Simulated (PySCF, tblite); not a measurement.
**C5H10GeN2: geometry, infrared bands and NMR shifts**

Aim: predict the infrared bands and NMR shifts of C5H10GeN2 (`C[C@@H]1[C@@H](C#N)C[N]1[GeH3]`).

Programs: tblite 0.8.0 and PySCF 2.14.0, with density-fitted response routines of our own. Each step states its level of theory. These are calculated values for one molecule in the gas phase, unless marked as measured. Atoms count from 0, in the outputs and in this text.

## Step 1: The starting structure

18 atoms, charge 0, multiplicity 1; geometry from: force field or distance geometry start.

Bonds of the start (Å): C0–C1 1.53, C1–C2 1.49, C2–C3 1.46, C3–N4 1.14, C2–C5 1.52, C5–N6 1.43, N6–Ge7 1.84, N6–C1 1.44, C0–H8 1.11, C0–H9 1.11, C0–H10 1.09, C1–H11 1.10, C2–H12 1.10, C5–H13 1.12, C5–H14 1.09, Ge7–H15 1.57, Ge7–H16 1.55, Ge7–H17 1.57.

## Step 2: Geometry optimisation with GFN2-xTB

What the job is given:

```
{"job": {"kind": "relax", "xc": "GFN2-xTB", "basis": "xTB"}, "charge": 0, "multiplicity": 1}
C     -1.659500    -1.117400     0.720800
C     -0.578900    -0.045300     0.584200
C     -0.852700     0.832900    -0.589200
C     -0.484800     2.232900    -0.433300
N     -0.180000     3.323500    -0.267200
C      0.170900     0.036900    -1.372800
N      0.522400    -0.614500    -0.153800
Ge     2.223000    -0.410300     0.510500
H     -2.624300    -0.669900     0.400600
H     -1.442300    -1.913600    -0.019000
H     -1.691900    -1.533100     1.730100
H     -0.349700     0.480700     1.522300
H     -1.902800     0.700700    -0.904600
H     -0.388000    -0.673800    -2.040900
H      0.938800     0.628800    -1.875800
H      2.271300     0.048600     2.012600
H      3.126800     0.531400    -0.325200
H      2.892900    -1.832200     0.489100
```

On the command line:

```sh
OMP_NUM_THREADS=1 python probes_run.py task.json out
```

This one command runs all jobs of the session in turn.

The program printed:

```text
step      E/eV     max force
  0    -639.42907    2.934
  1    -639.65881    1.242
  2    -639.70606    3.642
  3    -639.79343    1.127
  4    -639.82785    0.512
  5    -639.84821    0.323
  6    -639.86060    0.337
  7    -639.87551    0.341
  8    -639.88504    0.205
  9    -639.89181    0.171
 10    -639.89617    0.189
 11    -639.90008    0.186
 12    -639.90418    0.159
 13    -639.90826    0.153
 14    -639.91181    0.175
 15    -639.91480    0.169
 16    -639.91757    0.113
 17    -639.92042    0.148
 18    -639.92322    0.154
 19    -639.92591    0.195
 20    -639.92894    0.184
 21    -639.93260    0.179
 22    -639.93631    0.165
 23    -639.93928    0.113
 24    -639.94139    0.128
 25    -639.94317    0.105
 26    -639.94514    0.107
 27    -639.94726    0.104
 28    -639.94945    0.103
 29    -639.95176    0.125
 30    -639.95411    0.147
 31    -639.95616    0.128
 32    -639.95791    0.093
 33    -639.95977    0.103
 34    -639.96235    0.128
 35    -639.96578    0.220
 36    -639.96909    0.242
 37    -639.97026    0.234
 38    -639.97439    0.149
 39    -639.97732    0.122
 40    -639.98274    0.170
 41    -639.98612    0.154
 42    -639.98835    0.106
 43    -639.99033    0.097
 44    -639.99181    0.092
 45    -639.99347    0.109
 46    -639.99472    0.083
 47    -639.99565    0.067
 48    -639.99633    0.065
 49    -639.99699    0.054
 50    -639.99749    0.049
 51    -639.99783    0.043
 52    -639.99807    0.035
 53    -639.99828    0.035
 54    -639.99853    0.041
 55    -639.99889    0.059
 56    -639.99935    0.060
 57    -639.99979    0.041
 58    -640.00012    0.040
 59    -640.00038    0.043
 60    -640.00067    0.048
 61    -640.00101    0.049
 62    -640.00138    0.040
 63    -640.00172    0.050
 64    -640.00213    0.050
 65    -640.00272    0.074
 66    -640.00349    0.071
 67    -640.00428    0.070
 68    -640.00497    0.062
 69    -640.00575    0.067
 70    -640.00682    0.092
 71    -640.00823    0.085
 72    -640.00959    0.088
 73    -640.01066    0.175
 74    -640.01157    0.081
 75    -640.01259    0.071
 76    -640.01352    0.063
 77    -640.01432    0.065
 78    -640.01519    0.066
 79    -640.01602    0.074
 80    -640.01685    0.065
 81    -640.01781    0.081
 82    -640.01905    0.129
 83    -640.02055    0.128
 84    -640.02190    0.147
 85    -640.02340    0.081
 86    -640.02429    0.070
 87    -640.02541    0.117
 88    -640.02726    0.109
 89    -640.02927    0.122
 90    -640.03105    0.079
 91    -640.03237    0.093
 92    -640.03304    0.127
 93    -640.03451    0.264
 94    -640.03590    0.167
 95    -640.03793    0.125
 96    -640.03971    0.088
 97    -640.04148    0.070
 98    -640.04307    0.069
 99    -640.04416    0.092
100    -640.04493    0.207
101    -640.04599    0.072
102    -640.04749    0.164
103    -640.04848    0.172
104    -640.04941    0.119
105    -640.05056    0.101
106    -640.05183    0.073
107    -640.05265    0.061
108    -640.05320    0.090
109    -640.05388    0.135
110    -640.05518    0.089
111    -640.05598    0.213
112    -640.05712    0.133
113    -640.05844    0.067
114    -640.05905    0.063
115    -640.05980    0.054
116    -640.06046    0.060
117    -640.06095    0.050
118    -640.06149    0.045
119    -640.06195    0.041
120    -640.06219    0.038
121    -640.06235    0.043
122    -640.06253    0.042
123    -640.06267    0.029
124    -640.06279    0.035
125    -640.06292    0.033
126    -640.06307    0.052
127    -640.06323    0.060
128    -640.06338    0.050
129    -640.06352    0.037
130    -640.06365    0.023
131    -640.06379    0.024
132    -640.06391    0.026
133    -640.06403    0.027
134    -640.06416    0.022
135    -640.06434    0.029
136    -640.06454    0.041
137    -640.06474    0.038
138    -640.06488    0.033
139    -640.06498    0.017
140    -640.06506    0.029
141    -640.06514    0.031
142    -640.06524    0.033
143    -640.06535    0.027
144    -640.06547    0.029
145    -640.06554    0.031
146    -640.06559    0.032
147    -640.06562    0.031
148    -640.06566    0.025
149    -640.06570    0.014
150    -640.06573    0.013
151    -640.06577    0.024
152    -640.06582    0.029
153    -640.06586    0.025
154    -640.06591    0.016
155    -640.06594    0.012
156    -640.06597    0.015
157    -640.06602    0.019
158    -640.06609    0.023
159    -640.06619    0.030
160    -640.06630    0.026
161    -640.06640    0.027
162    -640.06648    0.024
163    -640.06656    0.020
164    -640.06665    0.025
165    -640.06673    0.020
166    -640.06678    0.016
167    -640.06680    0.010
168    -640.06681    0.010
```

Relaxation path: (not every step is listed)

```csv
step,energy from step 0 (eV),largest force (eV/Å)
0,0.0000,2.9339
1,-0.2297,1.2417
2,-0.2770,3.6423
3,-0.3644,1.1270
4,-0.3988,0.5122
5,-0.4191,0.3226
6,-0.4315,0.3375
7,-0.4464,0.3411
8,-0.4560,0.2053
23,-0.5102,0.1132
38,-0.5453,0.1494
53,-0.5692,0.0348
68,-0.5759,0.0623
83,-0.5915,0.1280
98,-0.6140,0.0690
113,-0.6294,0.0669
128,-0.6343,0.0505
143,-0.6363,0.0266
158,-0.6370,0.0234
163,-0.6375,0.0199
164,-0.6376,0.0254
165,-0.6377,0.0203
166,-0.6377,0.0158
167,-0.6377,0.0100
168,-0.6377,0.0097
```

Close pairs (by a distance rule), those that changed most:

```csv
bond,before (Å),after (Å),change (Å)
Ge7–H15,1.571,1.491,-0.080
Ge7–H17,1.572,1.492,-0.080
C1–C2,1.491,1.548,+0.057
Ge7–H16,1.550,1.509,-0.041
C5–N6,1.426,1.461,+0.035
C5–H13,1.124,1.093,-0.031
N6–Ge7,1.837,1.810,-0.027
C2–C5,1.515,1.540,+0.025
```

The next job starts from the end point, and lists it.

## Step 3: Harmonic vibrations with GFN2-xTB

What the job is given:

```
{"job": {"kind": "ir", "xc": "GFN2-xTB", "basis": "xTB"}, "charge": 0, "multiplicity": 1}
C     -1.493415    -0.826374     1.110021
C     -0.529517     0.159061     0.479892
C     -0.950675     0.761499    -0.882369
C     -1.142142     2.179945    -0.897993
N     -1.262212     3.317762    -0.884380
C      0.404732     0.262180    -1.415428
N      0.625125    -0.467388    -0.168833
Ge     2.217450    -0.900711     0.574492
H     -2.400195    -0.316260     1.428339
H     -1.748647    -1.607824     0.398106
H     -1.025481    -1.289442     1.976340
H     -0.264640     0.939868     1.205907
H     -1.811494     0.257838    -1.325886
H      0.360220    -0.383086    -2.296491
H      1.113337     1.076277    -1.604309
H      1.887269    -1.710036     1.782369
H      3.090093     0.265672     0.969583
H      2.921431    -1.712664    -0.461015
```

The program printed:

```text
mode    cm-1     km/mol
  1      32.7      2.72
  2     104.1      0.12
  3     118.2      4.15
  4     133.8      2.71
  5     165.7      7.01
  6     194.7      2.24
  7     208.6      2.41
  8     294.4      1.49
  9     367.0     10.47
 10     425.0      1.54
 11     521.5     67.62
 12     526.2     59.03
 13     551.3     25.46
 14     583.5     85.24
 15     716.3     12.64
 16     760.8    351.45
 17     813.6    179.35
 18     840.6    126.99
 19     853.5      7.66
 20     931.4      0.91
 21     982.2     14.54
 22    1029.5      2.55
 23    1070.2     23.83
 24    1084.4     14.85
 25    1105.2      2.85
 26    1116.5     40.17
 27    1129.8     33.64
 28    1149.6     21.61
 29    1177.4     34.44
 30    1221.9     22.17
 31    1248.6      8.09
 32    1288.0     21.16
 33    1327.5     28.76
 34    1396.2     11.75
 35    1474.9      3.27
 36    1483.8      1.72
 37    1487.8      2.58
 38    1910.6    297.37
 39    2041.4    315.15
 40    2098.1    418.64
 41    2401.8    235.66
 42    2861.4     54.72
 43    2894.6     43.79
 44    2941.6     51.33
 45    2966.5     19.01
 46    3028.3     26.93
 47    3030.1     21.81
 48    3039.2     22.90
```

Which atoms move in the most intense modes:

```csv
cm⁻¹,km/mol,atoms
584,85.2,"H15 27 %, H17 25 %, H16 12 %"
761,351.4,"H15 42 %, H17 40 %, H16 15 %"
814,179.3,"H15 47 %, H17 32 %, H16 19 %"
841,127.0,"H16 46 %, H17 30 %, H15 16 %"
1911,297.4,H16 93 %
2041,315.1,"H17 55 %, H15 39 %"
2098,418.6,"H15 57 %, H17 41 %"
2402,235.7,"C3 60 %, N4 39 %"
```

## Step 4: Shielding tensors: PBE0/pcSseg-1

The job, as its differences from that of step 3:

```diff
@@ -1,2 +1,2 @@
-{"job": {"kind": "ir", "xc": "GFN2-xTB", "basis": "xTB"}, "charge": 0, "multiplicity": 1}
+{"job": {"kind": "nmr", "xc": "PBE0", "basis": "pcSseg-1"}, "charge": 0, "multiplicity": 1}
 C     -1.493415    -0.826374     1.110021
```

With the program's defaults for keys left out, this is: GIAO PBE0/pcSseg-1 NMR shielding, non-relativistic, gas phase.

The program printed:

```text
coarse grid: 68280 points
cycle   1  E = -2382.0246528605  dE =  4.284e-01  |g| = 9.639e-01  |ddm| = 3.967e+00
cycle   2  E = -2381.8744428875  dE =  1.502e-01  |g| = 1.248e+00  |ddm| = 1.390e+00
cycle   3  E = -2382.0890790841  dE = -2.146e-01  |g| = 3.922e-01  |ddm| = 1.056e+00
cycle   4  E = -2382.1196852872  dE = -3.061e-02  |g| = 8.825e-02  |ddm| = 2.862e-01
cycle   5  E = -2382.1208380596  dE = -1.153e-03  |g| = 2.964e-02  |ddm| = 8.281e-02
cycle   6  E = -2382.1210248668  dE = -1.868e-04  |g| = 5.211e-03  |ddm| = 3.105e-02
cycle   7  E = -2382.1210298698  dE = -5.003e-06  |g| = 1.176e-03  |ddm| = 6.083e-03
final grid: 144784 points
cycle   8  E = -2382.1210637000  dE = -8.364e-08  |g| = 1.218e-03  |ddm| = 3.763e-03
cycle   9  E = -2382.1210635129  dE =  1.871e-07  |g| = 1.582e-03  |ddm| = 2.486e-03
cycle  10  E = -2382.1210639998  dE = -4.869e-07  |g| = 3.317e-04  |ddm| = 1.403e-03
cycle  11  E = -2382.1210640224  dE = -2.259e-08  |g| = 8.405e-05  |ddm| = 2.596e-04
cycle  12  E = -2382.1210640238  dE = -1.417e-09  |g| = 1.264e-05  |ddm| = 6.561e-05
cycle  13  E = -2382.1210640238  dE = -2.683e-11  |g| = 3.961e-06  |ddm| = 1.564e-05
converged SCF energy = -2382.1210640238

GIAO shielding tensors (ppm)
atom      isotropic    diamagn.    paramagn.     s11        s22        s33       span
  0 C      160.434     246.935     -86.501    143.270    153.611    184.421     41.151
  1 C      119.749     243.492    -123.743     98.879    111.752    148.614     49.735
  2 C      159.991     254.998     -95.008    149.078    154.833    176.062     26.984
  3 C       61.413     259.657    -198.245    -56.759    -55.200    296.198    352.957
  4 N      -37.594     340.312    -377.907   -195.870   -189.015    272.102    467.971
  5 C      132.172     244.646    -112.474    111.853    120.451    164.213     52.360
  6 N      241.149     329.480     -88.331    190.842    225.934    306.671    115.829
  7 Ge    1488.994    2756.513   -1267.519   1341.418   1459.985   1665.578    324.160
  8 H       30.463      29.339       1.124     26.424     27.837     37.127     10.703
  9 H       30.489      30.538      -0.049     27.507     28.957     35.001      7.494
 10 H       30.100      30.245      -0.145     25.537     28.914     35.849     10.311
 11 H       27.653      32.292      -4.639     25.561     26.913     30.485      4.924
 12 H       29.047      30.575      -1.528     24.891     29.263     32.988      8.097
 13 H       27.709      29.866      -2.158     24.136     25.398     33.592      9.456
 14 H       27.902      30.484      -2.582     24.137     26.973     32.597      8.460
 15 H       27.620      29.795      -2.175     20.287     24.048     38.526     18.240
 16 H       27.242      29.101      -1.858     20.265     22.726     38.736     18.471
 17 H       27.721      29.193      -1.472     20.678     23.153     39.332     18.654
```

It took 56 s on 1 thread of Arm Neoverse V2, shared host; peak memory 1 GiB.

Shifts follow as δ = σ(reference) − σ, with reference shieldings (ppm) from runs at the same level and on the same kind of geometry: 1H TMS 31.72, 13C TMS 186.9, 15N NH3 267.7, 73Ge GeMe4 1331. The references are single molecules in the gas phase, so shifts against H2O, NH3, PH3, H3PO4 or CFCl3 are not on the usual liquid scales and can be off by tens of ppm. Atoms listed in one row are averaged.

```csv
atoms,environment,σ (ppm),δ (ppm)
C3,nitrile carbon,61.4,125.5
C1,sp3 CH bonded to N,119.7,67.2
C5,sp3 CH2 bonded to N,132.2,54.8
C2,sp3 CH α to a nitrile,160.0,26.9
C0,methyl carbon,160.4,26.5
"H15, H16, H17",hydrogen on a germanium bonded to N,27.53,4.19
H11,hydrogen on an sp3 CH bonded to N,27.65,4.06
H13,hydrogen on an sp3 CH2 bonded to N,27.71,4.01
H14,hydrogen on an sp3 CH2 bonded to N,27.90,3.81
H12,hydrogen on an sp3 CH α to a nitrile,29.05,2.67
"H8, H9, H10",hydrogen on a methyl carbon,30.35,1.37
N4,nitrile nitrogen,-37.6,305.3
N6,"nitrogen bonded to 2 C, Ge, in a 4-membered ring",241.1,26.6
Ge7,"germanium bonded to N, 3 H",1489,-158
```

The run also stored atomic charges by several schemes (e):

```csv
atoms,Mulliken,IAO,Hirshfeld,ESP fit
C0,-0.17,-0.43,-0.12,-0.68
C1,0.02,0.03,0.03,0.49
C2,-0.36,-0.17,-0.01,-0.32
C3,0.16,0.14,0.08,0.36
N4,-0.25,-0.25,-0.23,-0.47
C5,0.17,-0.13,-0.02,0.05
N6,-0.84,-0.51,-0.19,-0.47
Ge7,0.47,0.61,0.35,0.33
```

Mayer bond orders: C0–C1 1.04, C1–C2 0.91, C2–C3 0.97, C3–N4 3.06, C2–C5 0.98, C5–N6 0.93, N6–Ge7 0.83, N6–C1 0.90.

Ring of atoms C1, C2, C5, N6: NICS(0) -1.8, NICS(1) 0.5, NICS(1)zz 4.7 ppm (means of both faces).

The fields below are evaluated on a grid from the run's orbitals.

Frontier orbitals at PBE0/pcSseg-1, with the share of their density that lies nearest to each atom:

```csv
orbital,energy (eV),lies on
HOMO,-6.70,"N6 62 %; H11, H14, H16 about 6 % each"
LUMO,0.44,"H15, H16, H17 about 12 % each; Ge7 11 %; H11, H14 about 8 % each"
```

ELF in a plane through or near 6 of the atoms.

Ten even steps from '0' (0.00) to '9' (1.00):
```
0000000000000000000000000000
0000000000000000000000000000
0000000000000000000000000000
0000000000000110000000000000
0000000000007994001222100000
0000000000008996014544420000
0000001120004993036776431000
0000013442110221263277531000
0000122231366201487366420000
0000121554377636756544200000
0000142241356712752111000000
0001699985102422410000000000
0002999998000378421000000000
0000699993027865899810000000
0000058840089986999930000000
0000000000099983899800000000
0000000000048840154100000000
0000000000000000000000000000
0000000000000000000000000000
0000000000000000000000000000
```
The map spans 11.5 Å across and 10.3 Å up, centred on the molecule. Atoms in the plane (x, y in Å): C1 (0.4, -0.5), C3 (2.3, 1.2), Ge7 (-2.4, 0.3), H8 (1.5, -2.4), H10 (-0.3, -2.5), H15 (-2.9, -1.1).

log10 of the density (e/Å³) in the same plane.

Ten even steps from '0' (-4.0) to '9' (2.1):
```
0000000000000000000000000000
0000000000000000000000000000
0000000000000110000000000000
0000000000112222112222110000
0000112222223443333333321000
0001223333334554444554432100
0012234444334555455665543100
0012345555444555567766543200
0123456676555555667665432100
0123456898666666666554332000
0123456676566677655443321000
0123456665545677654322110000
0012456655444566654321000000
0012344444345666665421000000
0001233333345666665422000000
0000111212345555554321000000
0000000001233443333210000000
0000000000012222221100000000
0000000000000111100000000000
0000000000000000000000000000
```
The map spans 11.5 Å across and 10.3 Å up, centred on the molecule. Atoms in the plane (x, y in Å): C1 (0.4, -0.5), C3 (2.3, 1.2), Ge7 (-2.4, 0.3), H8 (1.5, -2.4), H10 (-0.3, -2.5), H15 (-2.9, -1.1).

On the surface of density 0.002 e/bohr³ the electrostatic potential runs from -1.77 V near N4 to 1.31 V near H11.

## Step 5: Summary of results

| quantity | value |
| --- | --- |
| strongest single infrared mode (GFN2-xTB) | 2098 cm⁻¹, 419 km/mol |
| zero-point energy (GFN2-xTB) | 84.5 kcal/mol |
| 13C shifts against TMS (PBE0/pcSseg-1) | 125.5, 67.2, 54.8, 26.9, 26.5 ppm |
| 1H shifts against TMS (PBE0/pcSseg-1, means over atoms taken as alike) | 4.19, 4.06, 4.01, 3.81, 2.67, 1.37 ppm |
| 15N shifts against NH3 (PBE0/pcSseg-1) | 305.3, 26.6 ppm |
| 73Ge shifts against GeMe4 (PBE0/pcSseg-1) | -158 ppm |
| surface potential, least and greatest | -1.77 V and 1.31 V |

**Reading.** Over 168 steps the energy fell by 0.638 eV; of the close pairs, Ge7–H15 changed most, 1.571 to 1.491 Å. All 48 modes are real, so the xTB geometry is a minimum. The strongest single mode, at 2098 cm⁻¹, moves mainly H15 and H17. GFN2-xTB is a fitted tight-binding method: band positions and strengths are rough. Its intensities can rank the bands wrongly. The most deshielded carbon is C3 (nitrile carbon), at 125.5 ppm: C≡N carbons fall here, among the sp2 signals but without a proton. At PBE0/pcSseg-1: Shielding is most anisotropic at N4 (span 468 ppm, paramagnetic term -378 ppm). Spin-orbit coupling is left out, which matters for shieldings and couplings at and beside the heavy atoms.
